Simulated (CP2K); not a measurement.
# CH9InSi2 (SMILES C[SiH2][InH][SiH3]) at PM3

Aim: the energy change on altering one bond length of CH9InSi2 at PM3, from 2 runs. 

Program for the calculation: CP2K 2026.2.

3 further runs of the same task are left out: 1 that didn't finish, 2 set aside as unsound or not needed.

### Step 1. The system as given

CH9InSi2: 13 atoms, total charge 0, spin state singlet. SMILES: `C[SiH2][InH][SiH3]`. Geometry: a GFN2-xTB relaxation, a rough one for these elements and not checked as a minimum. This is one conformer, not always the lowest.

Bond lengths: C1–Si2 1.910 Å, Si2–In3 2.639 Å, In3–Si4 2.631 Å, C1–H5 1.086 Å, C1–H6 1.089 Å, C1–H7 1.089 Å, Si2–H8 1.486 Å, Si2–H9 1.486 Å, In3–H10 1.837 Å, Si4–H11 1.479 Å, Si4–H12 1.480 Å, Si4–H13 1.482 Å. Some angles: C1–Si2–In3 104.0°, Si2–In3–Si4 148.6°, C1–Si2–H8 108.7°, C1–Si2–H9 108.5°, In3–Si2–H8 115.0°, In3–Si2–H9 114.8°, Si2–C1–H5 112.9°, Si2–C1–H6 110.1°, Si2–C1–H7 110.2°, Si2–In3–H10 105.8°.

### Step 2. A single-point energy at PM3

molecule.inp reads:

```
&FORCE_EVAL
   METHOD QS
   &DFT
      &QS
         METHOD PM3
         EPS_DEFAULT 1.0E-10
         &SE
            &COULOMB
               CUTOFF [angstrom] 50
               RC_RANGE [angstrom] 0
            &END
            &EXCHANGE
               CUTOFF [angstrom] 50
               RC_RANGE [angstrom] 0
            &END
         &END
      &END
      &POISSON
         PERIODIC NONE
         POISSON_SOLVER ANALYTIC
      &END
      &SCF
         SCF_GUESS ATOMIC
         EPS_SCF 1.0E-06
         MAX_SCF 40
         &OT
            MINIMIZER DIIS
            PRECONDITIONER FULL_ALL
         &END
         &OUTER_SCF
            EPS_SCF 1.0E-06
            MAX_SCF 10
         &END
      &END
      &PRINT
         &MOMENTS
            PERIODIC F
            REFERENCE COM
            MAX_MOMENT 1
         &END
         &MO_CUBES
            NLUMO 5
            NHOMO -1
            WRITE_CUBE F
         &END
         &HIRSHFELD OFF
         &END
      &END
   &END
   &SUBSYS
      &CELL
         ABC 20.6 23.8 19.1
         PERIODIC NONE
      &END
      &COORD
         C     -0.340490     2.727260    -0.518540
         Si    -1.323510     1.234720     0.154590
         In     0.420370    -0.746050     0.116050
         Si     0.904480    -3.318580     0.385020
         H     -0.927950     3.640320    -0.551660
         H      0.534010     2.910170     0.103850
         H      0.017300     2.519170    -1.525790
         H     -1.850750     1.580620     1.500270
         H     -2.517400     1.029990    -0.706820
         H      2.041950     0.022280    -0.279450
         H      1.633410    -3.857860    -0.783050
         H      1.729670    -3.603080     1.579710
         H     -0.321090    -4.138970     0.525820
      &END
      &TOPOLOGY
         &CENTER_COORDINATES
         &END
      &END
   &END
&END

&GLOBAL
   PROJECT molecule
   RUN_TYPE ENERGY
   PRINT_LEVEL MEDIUM
&END
```

Started as:

```sh
OMP_NUM_THREADS=1 cp2k.psmp -i molecule.inp -o molecule.out
```

Output:

```text
CP2K| version string:                                       CP2K version 2026.2
 CP2K| Input file name                                              molecule.inp

 GLOBAL| Basis set file name                                           BASIS_SET
 GLOBAL| Potential file name                                           POTENTIAL
 GLOBAL| Coordinate file name                                      __STD_INPUT__
 GLOBAL| Method name                                                        CP2K
 GLOBAL| Project name                                                   molecule
 GLOBAL| Run type                                                         ENERGY
 GLOBAL| FFT library                                                       FFTW3
 GLOBAL| Diagonalization library                                       ScaLAPACK
 GLOBAL| Global print level                                               MEDIUM
 GLOBAL| Total number of message passing processes                             1
 GLOBAL| Number of threads for this process                                    1
 GLOBAL| CPU model name                                                  UNKNOWN

 CELL| Volume [angstrom^3]:                                          9364.348000
 CELL| Vector a [angstrom]:      20.600     0.000     0.000   |a| =    20.600000
 CELL| Vector b [angstrom]:       0.000    23.800     0.000   |b| =    23.800000
 CELL| Vector c [angstrom]:       0.000     0.000    19.100   |c| =    19.100000
 CELL| Angle (b,c), alpha [degree]:                                    90.000000
 CELL| Angle (a,c), beta  [degree]:                                    90.000000
 CELL| Angle (a,b), gamma [degree]:                                    90.000000
 CELL| Numerically orthorhombic:                                             YES
 CELL| Periodicity                                                          NONE

 GENERATE|  Preliminary Number of Bonds generated:                             0
 GENERATE|  Achieved consistency in connectivity generation.

                                   2008 - 2015

 SEMIEMPIRICAL|                             Coulomb Integral cutoff/taper values
 SEMIEMPIRICAL| Cutoff [a.u.]                                             94.486
 SEMIEMPIRICAL| Taper  [a.u.]                                             94.486
 SEMIEMPIRICAL| Range  [a.u.]                                              0.000

 SEMIEMPIRICAL|                            Exchange Integral cutoff/taper values
 SEMIEMPIRICAL| Cutoff [a.u.]                                             94.486
 SEMIEMPIRICAL| Taper  [a.u.]                                             94.486
 SEMIEMPIRICAL| Range  [a.u.]                                              0.000

 ATOMIC KIND INFORMATION

  1. Atomic kind: C                                     Number of atoms:       1

     Orbital Basis Set                                             Carbon_STO-6G

       Number of orbital shell sets:                                           2
       Number of orbital shells:                                               2
       Number of primitive Cartesian functions:                               12
       Number of Cartesian basis functions:                                    4
       Number of spherical basis functions:                                    4
       Norm type:                                                              2

     AE Potential information for                                         Carbon
       Gaussian exponent of the core charge distribution:               3.373250
       Electronic configuration (s p d ...):                       2   2   0   0

  2. Atomic kind: Si                                    Number of atoms:       2

     Orbital Basis Set                                            Silicon_STO-6G

       Number of orbital shell sets:                                           2
       Number of orbital shells:                                               2
       Number of primitive Cartesian functions:                               12
       Number of Cartesian basis functions:                                    4
       Number of spherical basis functions:                                    4
       Norm type:                                                              2

     AE Potential information for                                        Silicon
       Gaussian exponent of the core charge distribution:               1.623245
       Electronic configuration (s p d ...):                       2   2   0   0

  3. Atomic kind: In                                    Number of atoms:       1

     Orbital Basis Set                                             Indium_STO-6G

       Number of orbital shell sets:                                           2
       Number of orbital shells:                                               2
       Number of primitive Cartesian functions:                               12
       Number of Cartesian basis functions:                                    4
       Number of spherical basis functions:                                    4
       Norm type:                                                              2

     AE Potential information for                                         Indium
       Gaussian exponent of the core charge distribution:               0.964506
       Electronic configuration (s p d ...):                       2   1   0   0

  4. Atomic kind: H                                     Number of atoms:       9

     Orbital Basis Set                                           Hydrogen_STO-6G

       Number of orbital shell sets:                                           1
       Number of orbital shells:                                               1
       Number of primitive Cartesian functions:                                6
       Number of Cartesian basis functions:                                    1
       Number of spherical basis functions:                                    1
       Norm type:                                                              2

     AE Potential information for                                       Hydrogen
       Gaussian exponent of the core charge distribution:              12.500000
       Electronic configuration (s p d ...):                       1   0   0   0

 MOLECULE KIND INFORMATION

 All atoms are their own molecule, skipping detailed information

 TOTAL NUMBERS AND MAXIMUM NUMBERS

  Total number of            - Atomic kinds:                                   4
                             - Atoms:                                         13
                             - Shell sets:                                    17
                             - Shells:                                        17
                             - Primitive Cartesian functions:                102
                             - Cartesian basis functions:                     25
                             - Spherical basis functions:                     25

  Maximum angular momentum of the orbital basis functions:                     1

 MODULE QUICKSTEP: ATOMIC COORDINATES IN ANGSTROM

   Atom Kind Element         X             Y             Z       Z(eff)     Mass
      1    1 C     6     10.197235     14.876585      9.004500   4.0000  12.0107
      2    2 Si   14      9.214215     13.384045      9.677630   4.0000  28.0855
      3    3 In   49     10.958095     11.403275      9.639090   3.0000 114.8180
      4    2 Si   14     11.442205      8.830745      9.908060   4.0000  28.0855
      5    4 H     1      9.609775     15.789645      8.971380   1.0000   1.0079
      6    4 H     1     11.071735     15.059495      9.626890   1.0000   1.0079
[... 5 lines of this table left out ...]
     12    4 H     1     12.267395      8.546245     11.102750   1.0000   1.0079
     13    4 H     1     10.216635      8.010355     10.048860   1.0000   1.0079

 SCF PARAMETERS         Density guess:                                    ATOMIC
                        --------------------------------------------------------
                        max_scf:                                              40
                        max_scf_history:                                       0
                        max_diis:                                              4
                        --------------------------------------------------------
                        eps_scf:                                        1.00E-06
                        eps_scf_history:                                0.00E+00
                        eps_diis:                                       0.00E+00
                        eps_eigval:                                     1.00E-05
                        --------------------------------------------------------
                        level_shift [a.u.]:                             0.000000
                        --------------------------------------------------------
                        Outer loop SCF in use
                        No variables optimised in outer loop
                        eps_scf                                         1.00E-06
                        max_scf                                               10
                        No outer loop optimization
                        step_size                                       5.00E-01

 PW_GRID| Information for grid number                                          1
 PW_GRID| Cutoff [a.u.]                                                      1.0
 PW_GRID| spherical cutoff:                                                   NO
 PW_GRID|   Bounds   1             -9       8                Points:          18
 PW_GRID|   Bounds   2            -12      11                Points:          24
 PW_GRID|   Bounds   3             -9       8                Points:          18
 PW_GRID| Volume element (a.u.^3)   8.127         Volume (a.u.^3)     63193.7535
 PW_GRID| Grid span                                                    FULLSPACE

 POISSON| Solver                                                        ANALYTIC
 POISSON| Periodicity                                                       NONE

 Extrapolation method: initial_guess

 Number of electrons:                                                         24
 Number of occupied orbitals:                                                 12
 Number of molecular orbitals:                                                12

 Number of orbital functions:                                                 25
 Number of independent orbital functions:                                     25

 SCF WAVEFUNCTION OPTIMIZATION

  ----------------------------------- OT ---------------------------------------
  Minimizer      : DIIS                : direct inversion
                                         in the iterative subspace
                                         using   7 DIIS vectors
                                         safer DIIS on
  Preconditioner : FULL_ALL            : diagonalization, state selective
  Precond_solver : DEFAULT
  stepsize       :    0.15000000                  energy_gap     :    0.08000000
  eps_taylor     :   0.10000E-15                  max_taylor     :             4
  ----------------------------------- OT ---------------------------------------

  Step     Update method      Time    Convergence         Total energy    Change
  ------------------------------------------------------------------------------
     1 OT DIIS     0.15E+00    0.0     0.29648466       -12.6518568926 -1.27E+01
     2 OT DIIS     0.15E+00    0.0     0.30448479       -14.5686053117 -1.92E+00
     3 OT DIIS     0.15E+00    0.0     0.17454369       -15.8388025880 -1.27E+00
     4 OT DIIS     0.15E+00    0.0     0.11982510       -16.3488821087 -5.10E-01
     5 OT DIIS     0.15E+00    0.0     0.13443760       -16.4869080419 -1.38E-01
     6 OT DIIS     0.15E+00    0.0     0.06956490       -16.6399055568 -1.53E-01
[... 32 lines of this table left out ...]
    39 OT DIIS     0.15E+00    0.0     0.00015128       -16.7121865223 -2.77E-06
    40 OT DIIS     0.15E+00    0.0     0.00015169       -16.7121870696 -5.47E-07

  Leaving inner SCF loop after reaching    40 steps.

  Core-core repulsion energy [eV]:                           1014.48323811597595
  Core Hamiltonian energy [eV]:                              -621.13040946051217
  Two-electron integral energy [eV]:                        -1696.22913217665155
  Electronic energy [eV]:                                   -1469.24497554883783

  Total energy [eV]:                                         -454.76173743286193

  Atomic reference energy [eV]:                               456.10156722582155
  Heat of formation [kcal/mol]:                                30.89721147512876

  outer SCF iter =    1 RMS gradient =   0.15E-03 energy =        -16.7121870696

  ----------------------------------- OT ---------------------------------------
  Minimizer      : DIIS                : direct inversion
                                         in the iterative subspace
                                         using   7 DIIS vectors
                                         safer DIIS on
  Preconditioner : FULL_ALL            : diagonalization, state selective
  Precond_solver : DEFAULT
  stepsize       :    0.15000000                  energy_gap     :    0.08000000
  eps_taylor     :   0.10000E-15                  max_taylor     :             4
  ----------------------------------- OT ---------------------------------------

  Step     Update method      Time    Convergence         Total energy    Change
  ------------------------------------------------------------------------------
     1 OT DIIS     0.15E+00    0.0     0.00013881       -16.7121876688 -5.99E-07
     2 OT DIIS     0.15E+00    0.0     0.00008215       -16.7121883562 -6.87E-07
     3 OT DIIS     0.15E+00    0.0     0.00001865       -16.7121887427 -3.86E-07
     4 OT DIIS     0.15E+00    0.0     0.00000452       -16.7121887677 -2.51E-08
     5 OT DIIS     0.15E+00    0.0     0.00000101       -16.7121887692 -1.50E-09
     6 OT DIIS     0.15E+00    0.0     0.00000024       -16.7121887693 -7.62E-11

  *** SCF run converged in     6 steps ***

  Core-core repulsion energy [eV]:                           1014.48323811597595
  Core Hamiltonian energy [eV]:                              -621.11684829086198
  Two-electron integral energy [eV]:                        -1696.25634701954982
  Electronic energy [eV]:                                   -1469.24502180063678

  Total energy [eV]:                                         -454.76178368466088

  Atomic reference energy [eV]:                               456.10156722582155
  Heat of formation [kcal/mol]:                                30.89614488322179

  outer SCF iter =    2 RMS gradient =   0.24E-06 energy =        -16.7121887693
  outer SCF loop converged in   2 iterations or   46 steps

 POPULATION ANALYSIS

  # Atom   Element   Kind        Atomic population                    Net charge
       1      C         1                 4.224655                     -0.224655
       2      Si        2                 3.584610                      0.415390
       4      Si        2                 3.589703                      0.410297
       3      In        3                 3.421657                     -0.421657
       5      H         4                 0.944928                      0.055072
       6      H         4                 0.939946                      0.060054
[... 5 lines of this table left out ...]
      12      H         4                 1.062720                     -0.062720
      13      H         4                 1.083182                     -0.083182
 # Total charge                          24.000000                      0.000000

 SE_DIPOLE| Dipole type                                             non-periodic
 SE_DIPOLE| Moment [a.u.]           0.15033923      -0.08116752      -0.01975301
 SE_DIPOLE| Moment [Debye]          0.38212416      -0.20630724      -0.05020714
 SE_DIPOLE| Derivative [a.u.]       0.00000000       0.00000000       0.00000000

 *** WARNING in qs_scf_post_se.F:140 :: Printing of MO cube files not ***
 *** implemented for Semi-Empirical method.                           ***

 ENERGY| Total FORCE_EVAL ( QS ) energy [hartree]            -16.712188769300347

 MEMORY| Estimated peak process memory [MiB]                                 139

 -------------------------------------------------------------------------------
 ----                             MULTIGRID INFO                            ----
 -------------------------------------------------------------------------------
 total grid count     :          1806              cutoff [a.u.]            1.00

 -------------------------------------------------------------------------------
 -                                                                             -
 -                                T I M I N G                                  -
 -                                                                             -
 -------------------------------------------------------------------------------
 SUBROUTINE                       CALLS  ASD         SELF TIME        TOTAL TIME
                                MAXIMUM       AVERAGE  MAXIMUM  AVERAGE  MAXIMUM
 CP2K                                 1  1.0    0.003    0.003    0.511    0.511
 qs_energies                          1  2.0    0.000    0.000    0.501    0.501
 scf_env_do_scf                       1  3.0    0.000    0.000    0.497    0.497
 scf_env_do_scf_inner_loop           46  4.0    0.003    0.003    0.483    0.483
 qs_scf_new_mos                      46  5.0    0.000    0.000    0.436    0.436
 qs_scf_loop_do_ot                   46  6.0    0.000    0.000    0.435    0.435
 ot_scf_mini                         46  7.0    0.001    0.001    0.415    0.415
 dbcsr_multiply_generic            1000 10.3    0.023    0.023    0.377    0.377
 ot_mini                             46  8.0    0.000    0.000    0.284    0.284
 qs_ot_get_derivative                46  9.0    0.000    0.000    0.217    0.217
 make_m2s                          2000 11.3    0.012    0.012    0.157    0.157
 qs_ot_get_derivative_diag           39 10.0    0.001    0.001    0.147    0.147
 multiply_cannon                   1000 11.3    0.059    0.059    0.103    0.103
 qs_ot_get_p                         48  7.9    0.000    0.000    0.096    0.096
 make_images                       2000 12.3    0.030    0.030    0.086    0.086
 -------------------------------------------------------------------------------

 -------------------------------------------------------------------------------
```

Run time: 0.86 s. Hardware: 1 thread of Arm Neoverse N1, shared host; peak memory 0.14 GiB.

(Continued in part 2 of 2.)
